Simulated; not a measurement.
# Cu2Cl2O: a trial structure relaxed

Aim: relax Cu2Cl2O from this start, ThCr2Si2 type (I4/mmm, No. 139), and see where it ends.

Program: an electronic-structure code. Level of theory: DFT PBE, scalar-relativistic, plane waves, PAW. These are calculated values, not measurements.

## (1) The starting structure

Symmetry: I4/mmm, No. 139, tetragonal system. Conventional cell: a = 4.033 Å, b = 4.033 Å, c = 10.583 Å, α = 90.00°, β = 90.00°, γ = 90.00°. Around Cu (site symmetry -4m2) lie 4 Cl at 2.41 Å and 4 Cu at 2.85 Å and 4 O at 3.33 Å. Around Cl (site symmetry 4mm) lie 4 Cu at 2.41 Å. Around O (site symmetry 4/mmm) lie 8 Cl at 3.15 Å and 8 Cu at 3.33 Å.

Coordinates:

```xyz
5
Lattice="-2.0167 2.0167 5.2913 2.0167 -2.0167 5.2913 2.0167 2.0167 -5.2913" Properties=species:S:1:pos:R:3 pbc="T T T"
Cu    2.0167    0.0000    2.6457
Cu    0.0000    2.0167    2.6457
Cl    0.0000    0.0000    6.6248
Cl    0.0000    0.0000    3.9579
O     0.0000    0.0000    0.0000
```

## (2) Probe: one point at the start

Contents of input.yaml:

```yaml
crystal:
  lattice:
    - [-2.0167028268, 2.0167028268, 5.2913490009]
    - [2.0167028268, -2.0167028268, 5.2913490009]
    - [2.0167028268, 2.0167028268, -5.2913490009]
  atoms:
    - { symbol: Cu, position: [0.25, 0.75, 0.5], spin: 1.0 }
    - { symbol: Cu, position: [0.75, 0.25, 0.5], spin: 1.0 }
    - { symbol: Cl, position: [0.626, 0.626, 0.0] }
    - { symbol: Cl, position: [0.374, 0.374, 0.0] }
    - { symbol: O, position: [0.0, 0.0, 0.0] }
basis:
  ecutwfc: 420
kpoints:
  mp_grid: { grid: [6, 6, 6] }
hamiltonian:
  xc: pbe
scf:
  occupations: { method: gaussian, width: 0.1 }
  lower_state_search: "off"
output:
  forces: true
  stress: true
  eigenvalues: true
  populations: true
magnetization:
  spin_polarized: true
```

The run is started by

```
dft run input.yaml --threads 1 --pin off --max-ram 2560MiB --backend cpu --events-out ev --progress --plain --runs-dir out
```

Log (excerpt; [...] marks lines left out):

```text
Warning: RAYON_NUM_THREADS=1 ignored (pool sized by the plan → 1); use --threads N
[...]
Pseudopotentials: kind: paw
Pseudopotential: Cu, paw, valence charge 19, recommended cutoff 420 eV (normal), Cu.paw
Pseudopotential: Cl, paw, valence charge 7, recommended cutoff 420 eV (normal), Cl.paw
Pseudopotential: O, paw, valence charge 6, recommended cutoff 420 eV (normal), O.paw
Functional definition: PBE
[...]
Crystal: 5 atoms, lattice volume = 86.082 Å³
Basis set: ecut = 420 eV, 1685 PW (Γ), FFT grids on a1+a3, a2+a3, a3, exchange–correlation on 54×54×90 points (8 copies of the dense FFT grid, shifted against one another)
Bands: 36, of which v1, the nominal top of the filled ones, is band 29 counted from 1 (28 counted from 0)
Symmetry: 16 space group operations
Space group: I4/mmm (ITA 139), of the structure as read, at distance tolerance 4.4e-5 Å
Magnetic group: BNS 139.531 (UNI 1191), of the structure as read, at distance tolerance 4.4e-5 Å
k-points: 30 of 216
[...]
Starting moments: Σ|m| = 2 μB on 2 of 5 sites
[...]
SCF iter   1: F=—  HF=-15977.147447 eV  |F-HF|=—  |Δ(HF+E_count)|=         —  Δρ=1.41e-1 (↑5.18e-2 ↓1.41e-1)  dr2=2.86e1  dr2_m=4.11e0  M=0.067 μB ∫|m|=0.188 μB  β_m=0.30  ethr=3.10e-3  ⟨swp⟩=7.1  Hψ=8768  notcnv=0
[...]
spin=Collinear: Kerker preconditioning applied to the charge; magnetization (m = ρ↑ − ρ↓) channel mixes plain (no charge-response kernel on spin).
[...]
SCF converged after 30 iterations
Magnetization: 1.8950 μB (29.9475 up, 28.0525 down)
Absolute magnetization: 1.9641 μB (∫|ρ↑−ρ↓|, with the PAW one-centre terms)
Spin contamination: 0.0156 ħ² per cell (⟨S²⟩ above its minimum at these occupations)
Per-site moments (μB) at R_I (Å): [(0.12815728914861954, 0.9924978279481106), (0.12815728914861937, 0.9924978279481106), (0.0685720012273132, 0.9924978279481106), (0.0685720012273138, 0.9924978279481106), (1.4980452780902125, 1.2986997218958802)]
Free energy (F): -15972.572677 eV
[...]
E sigma→0 (E₀):  -15972.564068 eV
Entropy (-TS):   -0.017217 eV (-3.443 meV/atom)
Fermi energy:    6.527367 eV
[...]
--- Forces (eV/Å), atoms counted from 1 ---
  atom   1  Cu     0.00000000     0.00000000     0.00000000
  atom   2  Cu     0.00000000    -0.00000000     0.00000000
  atom   3  Cl     0.00000000     0.00000000     1.70934203
  atom   4  Cl     0.00000000    -0.00000000    -1.70934203
  atom   5  O      0.00000000     0.00000000    -0.00000000
[...]
--- Stress (GPa, compression-positive) ---
       -1.193634       0.000000       0.000000
        0.000000      -1.193634       0.000000
        0.000000       0.000000       4.553032
  P = ⅓ Tr σ = 0.7219 GPa (7.219 kbar)
--- Band table (eV; the first three rows and the last of 60) ---
[...]
--- Löwdin populations: 5 sites ---
  site symbol       q [e]    m [muB]
     0     Cu     18.3238     0.1069
     1     Cu     18.3238     0.1069
     2     Cl      7.3205     0.0814
     3     Cl      7.3205     0.0814
     4      O      6.3864     1.5380
  spilling = 0.005601 (of n_electrons = 58.000000)
```

Wall time 29 s (1 thread of Arm Neoverse V1, shared host); peak memory 0.42 GiB.

Site by site:

| atom | moment in the atom's sphere (μB) | Löwdin electrons |
| --- | --- | --- |
| Cu1 | 0.13 | 18.32 |
| Cu2 | 0.13 | 18.32 |
| Cl3 | 0.07 | 7.32 |
| Cl4 | 0.07 | 7.32 |
| O5 | 1.50 | 6.39 |

The Löwdin counts miss 0.32 of the 58 electrons, which the atomic orbitals do not span, so they are no charges.

From the probe: pressure 0.7 GPa, largest force 1.71 eV/Å, gap on this mesh none (metal). With stress or forces this large, a rough relaxation on a coarse mesh goes ahead of the careful one.

## (3) Coarse relaxation

Edit input.yaml of step 2 so:

```diff
@@ -6,7 +6,7 @@
   atoms:
-    - { symbol: Cu, position: [0.25, 0.75, 0.5], spin: 1.0 }
-    - { symbol: Cu, position: [0.75, 0.25, 0.5], spin: 1.0 }
+    - { symbol: Cu, position: [0.25, 0.75, 0.5], spin: 0.14 }
+    - { symbol: Cu, position: [0.75, 0.25, 0.5], spin: 0.14 }
     - { symbol: Cl, position: [0.626, 0.626, 0.0] }
     - { symbol: Cl, position: [0.374, 0.374, 0.0] }
-    - { symbol: O, position: [0.0, 0.0, 0.0] }
+    - { symbol: O, position: [0.0, 0.0, 0.0], spin: 1.65 }
 basis:
@@ -27 +27,6 @@
   spin_polarized: true
+relax:
+  adjacent_minimum: "off"
+  f_tol: 0.04
+  max_steps: 70
+  cell: { stress_tol: 0.4 }
```

The run is started by

```
dft run input.yaml --threads 1 --pin off --max-ram 2560MiB --backend cpu --events-out ev --progress --plain --runs-dir out
```

Log:

```text
Warning: RAYON_NUM_THREADS=1 ignored (pool sized by the plan → 1); use --threads N
basis.fft_grid_basis auto: the FFT boxes are laid along the combinations [[1, 0, 1], [0, 1, 1], [0, 0, 1]] of the cell's own vectors, 4.033, 4.033 and 6.011 Å long. The dense box has 27×27×45 points. Along the cell's own vectors, as sized, it would have 45×45×45, 2.78 times as many. Of the 16 symmetry operations that the crystal satisfies within crystal.symmetry.tolerance (time reversal apart; of a slab, those that keep its plane) the dense box along the cell's own vectors carries 16, and the one as laid loses 12 of those. basis.fft_grid_basis: typed keeps the cell's own vectors: state it where this run's energies or levels are differenced outside the engine with another run's, or held beside a run that keeps those vectors.
Engine: dft, aarch64-unknown-linux-gnu
[... 5 set-up lines as earlier in the session ...]
  parameter kappa = 0.804
  parameter beta = 0.06672455060314922
  exchange = pbe_x(kappa = kappa, mu = beta*pi^2/3)
  correlation = pbe_c(beta = beta)
Crystal: 5 atoms, lattice volume = 86.082 Å³
Basis set: ecut = 420 eV, 1685 PW (Γ), FFT grids on a1+a3, a2+a3, a3, exchange–correlation on 54×54×90 points (8 copies of the dense FFT grid, shifted against one another)
Bands: 36, of which v1, the nominal top of the filled ones, is band 29 counted from 1 (28 counted from 0)
[... 2 set-up lines as earlier in the session ...]
Magnetic group: BNS 139.531 (UNI 1191), of the structure as read, at distance tolerance 4.4e-5 Å
k-points: 30 of 216
Non-local potential: Cu, projectors of the file, l = 0: 3, l = 1: 2, l = 2: 3, l = 3: 1
Non-local potential: Cl, projectors of the file, l = 0: 2, l = 1: 2, l = 2: 2
Non-local potential: O, projectors of the file, l = 0: 2, l = 1: 2, l = 2: 1
PAW form: soft (Blöchl's): semilocal exchange-correlation on the pseudo side does not see the compensation charge
PAW one-centre angular grid: Cu, 590 points (default); XC on 64 Gauss nodes
PAW one-centre angular grid: Cl, 110 points (default); XC on 64 Gauss nodes
PAW one-centre angular grid: O, 110 points (default); XC on 64 Gauss nodes
Starting moments: Σ|m| = 1.93 μB on 3 of 5 sites
Initial wavefunctions: pseudopotential atomic-orbital guess
Functional: x = pbe(κ = 0.804, μ = 0.2195149727645171), c = pbe(β = 0.06672455060314922)
SCF iter   1: F=—  HF=-15978.698111 eV  |F-HF|=—  |Δ(HF+E_count)|=         —  Δρ=9.16e-2 (↑5.97e-2 ↓9.16e-2)  dr2=2.78e1  dr2_m=3.14e-1  M=2.010 μB ∫|m|=2.221 μB  β_m=0.30  ethr=3.10e-3  ⟨swp⟩=7.0  Hψ=8761  notcnv=0
preconditioner: auto → Kerker (q_TF=auto, 2.555 Å⁻¹)  [metal: Δε(μ)=0.012 eV  Ē_g=10.908 eV  σ=0.100 eV  W_gap=0.07  n_scr=32 (ndim 8)  ℏωp=25.9 eV  f_vac=0.037  D(μ)=2.52/eV (n_scr^D=14)]
spin=Collinear: Kerker preconditioning applied to the charge; magnetization (m = ρ↑ − ρ↓) channel mixes plain (no charge-response kernel on spin).
SCF iter   2: F=—  HF=-15974.513017 eV  |F-HF|=—  |Δ(HF+E_count)|=    4.19e0  Δρ=4.69e-2 (↑2.13e-2 ↓4.69e-2)  dr2=8.86e0  dr2_m=2.73e-1  M=2.000 μB ∫|m|=2.067 μB  β_m=0.30  ethr=3.10e-3  ⟨swp⟩=3.0  Hψ=4936  notcnv=0  defer=110
SCF iter   3: F=—  HF=-15973.002035 eV  |F-HF|=—  |Δ(HF+E_count)|=    1.51e0  Δρ=2.67e-2 (↑1.76e-2 ↓2.67e-2)  dr2=2.21e0  dr2_m=1.42e-1  M=1.896 μB ∫|m|=1.946 μB  β_m=0.30  ethr=3.10e-3  ⟨swp⟩=2.8  Hψ=3809  notcnv=0  defer=102
SCF iter   4: F=—  HF=-15972.615292 eV  |F-HF|=—  |Δ(HF+E_count)|=   3.87e-1  Δρ=1.32e-2 (↑1.32e-2 ↓7.33e-3)  dr2=5.69e-1  dr2_m=4.52e-2  M=1.937 μB ∫|m|=1.986 μB  β_m=0.30  ethr=3.10e-3  ⟨swp⟩=2.2  Hψ=3964  notcnv=0  defer=92
SCF iter   5: F=—  HF=-15972.846328 eV  |F-HF|=—  |Δ(HF+E_count)|=   2.31e-1  Δρ=8.24e-2 (↑2.66e-2 ↓8.24e-2)  dr2=9.86e0  dr2_m=9.08e-1  M=1.329 μB ∫|m|=1.461 μB  β_m=0.30  ethr=9.80e-4  ⟨swp⟩=2.8  Hψ=3135  notcnv=0  defer=92
SCF iter   6: F=—  HF=-15972.847327 eV  |F-HF|=—  |Δ(HF+E_count)|=   9.99e-4  Δρ=3.79e-2 (↑1.18e-2 ↓3.79e-2)  dr2=2.70e0  dr2_m=2.10e-1  M=2.000 μB ∫|m|=2.049 μB  β_m=0.30  ethr=9.80e-4  ⟨swp⟩=2.9  Hψ=4298  notcnv=0  defer=93
SCF iter   7: F=—  HF=-15972.687965 eV  |F-HF|=—  |Δ(HF+E_count)|=   1.59e-1  Δρ=2.96e-2 (↑1.25e-2 ↓2.96e-2)  dr2=1.66e0  dr2_m=9.87e-2  M=1.998 μB ∫|m|=2.048 μB  β_m=0.30  ethr=9.80e-4  ⟨swp⟩=2.0  Hψ=2851  notcnv=0  defer=92
SCF iter   8: F=—  HF=-15972.620609 eV  |F-HF|=—  |Δ(HF+E_count)|=   6.74e-2  Δρ=2.34e-2 (↑1.19e-2 ↓2.34e-2)  dr2=1.12e0  dr2_m=4.98e-2  M=1.987 μB ∫|m|=2.039 μB  β_m=0.30  ethr=9.80e-4  ⟨swp⟩=2.0  Hψ=2377  notcnv=0  defer=93
Mixer restart at iter 8: flushing history
spin-set hold released at iteration 8 (site moments contracting): the magnetisation degrees of freedom join the quasi-Newton model from the next iteration; the mixer history was flushed
SCF iter   9: F=—  HF=-15972.594366 eV  |F-HF|=—  |Δ(HF+E_count)|=   2.62e-2  Δρ=2.21e-2 (↑3.98e-3 ↓2.21e-2)  dr2=4.64e-1  dr2_m=8.74e-2  M=1.790 μB ∫|m|=1.863 μB  β_m=0.24  ethr=9.80e-4  ⟨swp⟩=2.0  Hψ=3494  notcnv=0  defer=93
SCF iter  10: F=—  HF=-15972.568434 eV  |F-HF|=—  |Δ(HF+E_count)|=   2.59e-2  Δρ=9.03e-3 (↑5.14e-3 ↓9.03e-3)  dr2=1.50e-1  dr2_m=1.31e-2  M=1.908 μB ∫|m|=1.968 μB  β_m=0.07  ethr=8.00e-4  ⟨swp⟩=2.0  Hψ=2651  notcnv=0  defer=92
SCF iter  11: F=—  HF=-15972.567119 eV  |F-HF|=—  |Δ(HF+E_count)|=   1.32e-3  Δρ=5.42e-3 (↑3.33e-3 ↓5.42e-3)  dr2=2.74e-2  dr2_m=9.45e-3  M=1.880 μB ∫|m|=1.944 μB  β_m=0.28  ethr=2.58e-4  ⟨swp⟩=1.0  Hψ=2283  notcnv=0  defer=92
SCF iter  12: F=—  HF=-15972.572845 eV  |F-HF|=—  |Δ(HF+E_count)|=   5.73e-3  Δρ=9.62e-3 (↑1.11e-3 ↓9.62e-3)  dr2=7.86e-2  dr2_m=1.82e-2  M=1.862 μB ∫|m|=1.931 μB  β_m=0.40  ethr=4.72e-5  ⟨swp⟩=2.0  Hψ=3161  notcnv=0  defer=92  recentre
SCF iter  13: F=—  HF=-15972.572428 eV  |F-HF|=—  |Δ(HF+E_count)|=   4.18e-4  Δρ=2.74e-3 (↑1.95e-3 ↓2.74e-3)  dr2=1.96e-2  dr2_m=6.70e-4  M=1.892 μB ∫|m|=1.958 μB  β_m=0.34  ethr=4.72e-5  ⟨swp⟩=2.0  Hψ=3413  notcnv=0  defer=92
SCF iter  14: F=—  HF=-15972.573373 eV  |F-HF|=—  |Δ(HF+E_count)|=   9.45e-4  Δρ=4.00e-3 (↑9.75e-4 ↓4.00e-3)  dr2=2.41e-2  dr2_m=2.10e-3  M=1.902 μB ∫|m|=1.969 μB  β_m=0.40  ethr=3.38e-5  ⟨swp⟩=1.5  Hψ=2329  notcnv=0  defer=92
SCF iter  15: F=—  HF=-15972.572531 eV  |F-HF|=—  |Δ(HF+E_count)|=   8.42e-4  Δρ=1.36e-3 (↑3.60e-4 ↓1.36e-3)  dr2=3.14e-3  dr2_m=2.55e-4  M=1.896 μB ∫|m|=1.965 μB  β_m=0.54  ethr=3.38e-5  ⟨swp⟩=1.0  Hψ=2077  notcnv=0  defer=92
SCF iter  16: F=—  HF=-15972.572579 eV  |F-HF|=—  |Δ(HF+E_count)|=   4.86e-5  Δρ=6.76e-4 (↑1.18e-4 ↓6.76e-4)  dr2=5.35e-4  dr2_m=8.87e-5  M=1.897 μB ∫|m|=1.966 μB  β_m=0.77  ethr=5.41e-6  ⟨swp⟩=1.1  Hψ=2100  notcnv=0  defer=92
SCF iter  17: F=—  HF=-15972.572606 eV  |F-HF|=—  |Δ(HF+E_count)|=   2.68e-5  Δρ=3.45e-4 (↑4.97e-5 ↓3.45e-4)  dr2=1.65e-4  dr2_m=2.16e-5  M=1.896 μB ∫|m|=1.965 μB  β_m=0.89  ethr=9.23e-7  ⟨swp⟩=1.1  Hψ=2071  notcnv=0  defer=92
SCF iter  18: F=—  HF=-15972.572606 eV  |F-HF|=—  |Δ(HF+E_count)|=   7.03e-8  Δρ=4.30e-5 (↑1.26e-5 ↓4.30e-5)  dr2=5.55e-7  dr2_m=5.12e-7  M=1.895 μB ∫|m|=1.964 μB  β_m=0.94  ethr=2.85e-7  ⟨swp⟩=1.1  Hψ=2072  notcnv=0  defer=92
SCF iter  19: F=—  HF=-15972.572677 eV  |F-HF|=—  |Δ(HF+E_count)|=   7.05e-5  Δρ=6.27e-5 (↑1.15e-5 ↓6.27e-5)  dr2=5.60e-6  dr2_m=5.90e-7  M=1.895 μB ∫|m|=1.964 μB  β_m=0.94  ethr=9.58e-10  ⟨swp⟩=2.0  Hψ=3339  notcnv=0  defer=92
SCF iter  20: F=-15972.572677 eV  HF=-15972.572677 eV  |F-HF|=1.19e-8  |Δ(HF+E_count)|=   2.46e-7  Δρ=4.76e-6 (↑1.23e-6 ↓4.76e-6)  dr2=2.52e-8  dr2_m=3.38e-9  M=1.895 μB ∫|m|=1.964 μB  ethr=1.72e-10  ⟨swp⟩=8.8  Hψ=9466  notcnv=0
SCF 1 converged in 20 iterations: F = -15972.572677 eV  dr2 = 2.52e-8
relax step   1: F+E_penalty+E_count = -15972.57267653 eV  Δ(F+E_penalty+E_count) = +0.000e0 eV  max|allowed force component| = 1.709e0 eV/Å  Δτ_max = 0.0000 Å  P = +0.722 GPa  Ω = 86.082 Å³  (20 SCF iters, dr2 threshold 1.00e-7 eV, accepted)
[... from here on, the SCF cycles and remarks between the steps are left out ...]
relax step   2: F+E_penalty+E_count = -15972.86007581 eV  Δ(F+E_penalty+E_count) = -2.874e-1 eV  max|allowed force component| = 3.139e-1 eV/Å  Δτ_max = 0.1312 Å  P = -0.126 GPa  Ω = 91.748 Å³  energy of the carried Pulay correction = -6.778e-3 eV  (12 SCF iters, dr2 threshold 5.00e-7 eV, accepted)
relax step   3: F+E_penalty+E_count = -15972.87245826 eV  Δ(F+E_penalty+E_count) = -1.238e-2 eV  max|allowed force component| = 1.229e-1 eV/Å  Δτ_max = 0.0278 Å  P = +0.015 GPa  Ω = 92.756 Å³  energy of the carried Pulay correction = -7.938e-3 eV  (9 SCF iters, dr2 threshold 5.00e-7 eV, accepted)
relax step   4: F+E_penalty+E_count = -15972.87464270 eV  Δ(F+E_penalty+E_count) = -2.184e-3 eV  max|allowed force component| = 1.087e-2 eV/Å  Δτ_max = 0.0198 Å  P = +0.097 GPa  Ω = 93.543 Å³  energy of the carried Pulay correction = -8.836e-3 eV  (10 SCF iters, dr2 threshold 5.00e-7 eV, accepted)
relax step   5: F+E_penalty+E_count = -15972.89130445 eV  Δ(F+E_penalty+E_count) = -1.666e-2 eV  max|allowed force component| = 1.115e-2 eV/Å  Δτ_max = 0.0000 Å  P = +0.322 GPa  Ω = 93.543 Å³  stress off target by 4.86e-1 GPa  SCF on the basis re-selected at this cell (its energy is not comparable with the rows above)  (16 SCF iters)
relax step   6: F+E_penalty+E_count = -15972.89178887 eV  Δ(F+E_penalty+E_count) = -4.844e-4 eV  max|allowed force component| = 4.149e-3 eV/Å  Δτ_max = 0.0074 Å  P = +0.124 GPa  Ω = 94.382 Å³  energy of the carried Pulay correction = -1.056e-3 eV  (9 SCF iters, dr2 threshold 5.00e-7 eV, accepted)
relax step   7: F+E_penalty+E_count = -15972.89280900 eV  Δ(F+E_penalty+E_count) = -1.020e-3 eV  max|allowed force component| = 4.157e-3 eV/Å  Δτ_max = 0.0000 Å  P = +0.126 GPa  Ω = 94.382 Å³  stress off target by 2.64e-1 GPa  SCF on the basis re-selected at this cell (its energy is not comparable with the rows above)  (8 SCF iters)
basis re-selected at this cell: Δ(F+E_penalty+E_count) = -1.020e-3 eV, ΔP = +0.002 GPa vs the last step (what re-selecting the basis moved, of the pressure what is left beyond the Pulay correction that the steps carried, after the strain that the cell walked since its last selection, with what the two solves' SCF thresholds leave and, on support functions, any second-order correction that the steps lacked; it is no measure of the basis error at this ecutwfc). This SCF's stress stands 2.64e-1 GPa from its target on what of the cell is left free (relax.cell.stress_tol is 4.00e-1 GPa) and its largest allowed force component is 4.16e-3 eV/Å (relax.f_tol is 4.00e-2 eV/Å): within both
SCF converged after 8 iterations
Magnetization: 1.9767 μB (29.9883 up, 28.0117 down)
Absolute magnetization: 2.0346 μB (∫|ρ↑−ρ↓|, with the PAW one-centre terms)
Spin contamination: 0.0122 ħ² per cell (⟨S²⟩ above its minimum at these occupations)
Per-site moments (μB) at R_I (Å): [(0.1302121960768077, 0.9780151230289565), (0.13021219607680753, 0.9780151230289565), (0.057346067740555916, 0.9780151230289565), (0.05734606774055592, 0.9780151230289565), (1.591578449547938, 1.367121713745004)]
Free energy (F): -15972.892809 eV
Harris-Foulkes:  -15972.892809 eV  (|F-HF|=2.38e-9)
Internal energy: -15972.876764 eV  (E = F + TS)
E sigma→0 (E₀):  -15972.884787 eV
Entropy (-TS):   -0.016045 eV (-3.209 meV/atom)
Fermi energy:    5.436518 eV
--- Per-component energies (eV) ---
  E_band       = -1135.325880
  E_kinetic    = 1087.511053
  E_local      = -13575.613009  (includes V_loc(G=0)·N_el)
  E_nonlocal   = 918.448682
  E_hartree    = 5986.243131
  E_xc         = -458.351083
  E_vxc        = -557.433330  (∫ρ·V_xc dr)
  E_paw        = -4827.869563  (= ΣΔE_a)
  E_vpaw       = -980.728608  (= ΣTr[D̂ρ^β])
  E_aug_tail   = 0.002986  (compensation charges beyond the density's cutoff)
  E_ewald      = -5103.248961
  E_smearing   = -0.016045  (= −TS)
  E_closure    = 0.000000  (closes the sum)
  Σ components = -15972.892809   (vs F -15972.892809, Δ=0.00e0)
--- Forces (eV/Å), atoms counted from 1 ---
  atom   1  Cu     0.00000000    -0.00000000     0.00000000
  atom   2  Cu    -0.00000000     0.00000000     0.00000000
  atom   3  Cl    -0.00000000     0.00000000     0.00415725
  atom   4  Cl     0.00000000     0.00000000    -0.00415725
  atom   5  O      0.00000000     0.00000000     0.00000000
  max |Σ_I F_I| component: 2.26e-17 eV/Å
--- Stress (GPa, compression-positive) ---
        0.056634      -0.000000       0.000000
       -0.000000       0.056634       0.000000
        0.000000       0.000000       0.263743
  P = ⅓ Tr σ = 0.1257 GPa (1.257 kbar)
--- Band table (eV; the first three rows and the last of 60) ---
  k-point 0 ↑: bands = ["-105.7685", "-105.7670", "-63.2281", "-63.2281", "-63.2161", "-63.2161", "-63.1134", "-63.1113", "-12.1841", "-10.8397", "-10.2678", "-0.2647", "0.7418", "0.7418", "0.7513", "0.7513", "1.1478", "2.4605", "2.4605", "3.1160", "3.7070", "4.1815", "4.2124", "4.2506", "4.4925", "4.4925", "4.6475", "5.2359", "5.2359", "5.4768", "7.3639", "9.4499", "10.4819", "11.7847", "12.8862", "12.8862"]
[... 3 lines left out ...]
--- Relaxed structure (5 steps of the walk, 5 accepted, 2 SCFs on fresh bases) ---
  F+E_penalty+E_count = -15972.89280900 eV   max|allowed force component| = 4.157e-3 eV/Å   (the final SCF, on the basis selected at the relaxed cell)
  cell:  # Å, volume = 94.3823 Å³
    - [-2.043176240680653, 2.043176240680653, 5.652215988462854]
    - [2.043176240680653, -2.043176240680653, 5.652215988462854]
    - [2.043176240680653, 2.043176240680653, -5.652215988462854]
  atoms:
    - { symbol: Cu, position: [0.24999999999999992, 0.7500000000000001, 0.5000000000000001] }
    - { symbol: Cu, position: [0.7500000000000001, 0.24999999999999992, 0.5000000000000001] }
    - { symbol: Cl, position: [0.6435960627793423, 0.6435960627793423, 3.9581290109333845e-34] }
    - { symbol: Cl, position: [0.3564039372206576, 0.3564039372206576, 5.699756104484219e-34] }
    - { symbol: O, position: [-9.179560319889874e-19, -9.179560319889872e-19, 1.542158761470317e-34] }
--- Löwdin populations: 5 sites ---
  site symbol       q [e]    m [muB]
     0     Cu     18.3184     0.1128
     1     Cu     18.3184     0.1128
     2     Cl      7.3634     0.0700
     3     Cl      7.3634     0.0700
     4      O      6.3213     1.6266
  spilling = 0.005431 (of n_electrons = 58.000000)
```

Run time: 1.8 min. Hardware: 1 thread of Arm Neoverse V1, shared host; peak memory 0.46 GiB.

The steps of the relaxation:

```csv
step,E - E(step 1) (eV/cell),largest force component (eV/Å),pressure (GPa),volume (Å³)
1,0.0000,1.7093,0.72,86.08
2,-0.2874,0.3139,-0.13,91.75
3,-0.2998,0.1229,0.01,92.76
4,-0.3020,0.0109,0.10,93.54
5,-0.3186,0.0112,0.32,93.54
6,-0.3191,0.0041,0.12,94.38
7,-0.3201,0.0042,0.13,94.38
```

Step 1 is the start. Steps 5, 7 each repeat the geometry before them on a plane-wave basis chosen anew, so the energy can jump there without any move.

Lengths and angles in the start's conventional setting:

|  | before | after | change |
| --- | --- | --- | --- |
| a (Å) | 4.033 | 4.086 | +1.3 % |
| b (Å) | 4.033 | 4.086 | +1.3 % |
| c (Å) | 10.583 | 11.304 | +6.8 % |
| volume (Å³/atom) | 17.22 | 18.88 | +9.6 % |
| shortest distance (Å) | 2.406 | 2.371 | -1.5 % |
| space group (0.01 Å) | I4/mmm | I4/mmm | same |

The end holds layers, chains or molecules that no bond joins, and this functional has no dispersion term, so the space between them comes out too large.

Forces and stress were held to the start's 16 operations: a distortion of lower symmetry was not tested.

Per atom:

| atom | moment in the atom's sphere (μB) | Löwdin electrons |
| --- | --- | --- |
| Cu1 | 0.13 | 18.32 |
| Cu2 | 0.13 | 18.32 |
| Cl3 | 0.06 | 7.36 |
| Cl4 | 0.06 | 7.36 |
| O5 | 1.59 | 6.32 |

The Löwdin counts miss 0.31 of the 58 electrons, which the atomic orbitals do not span, so they are no charges.

(Part 1 of 2 ends here.)
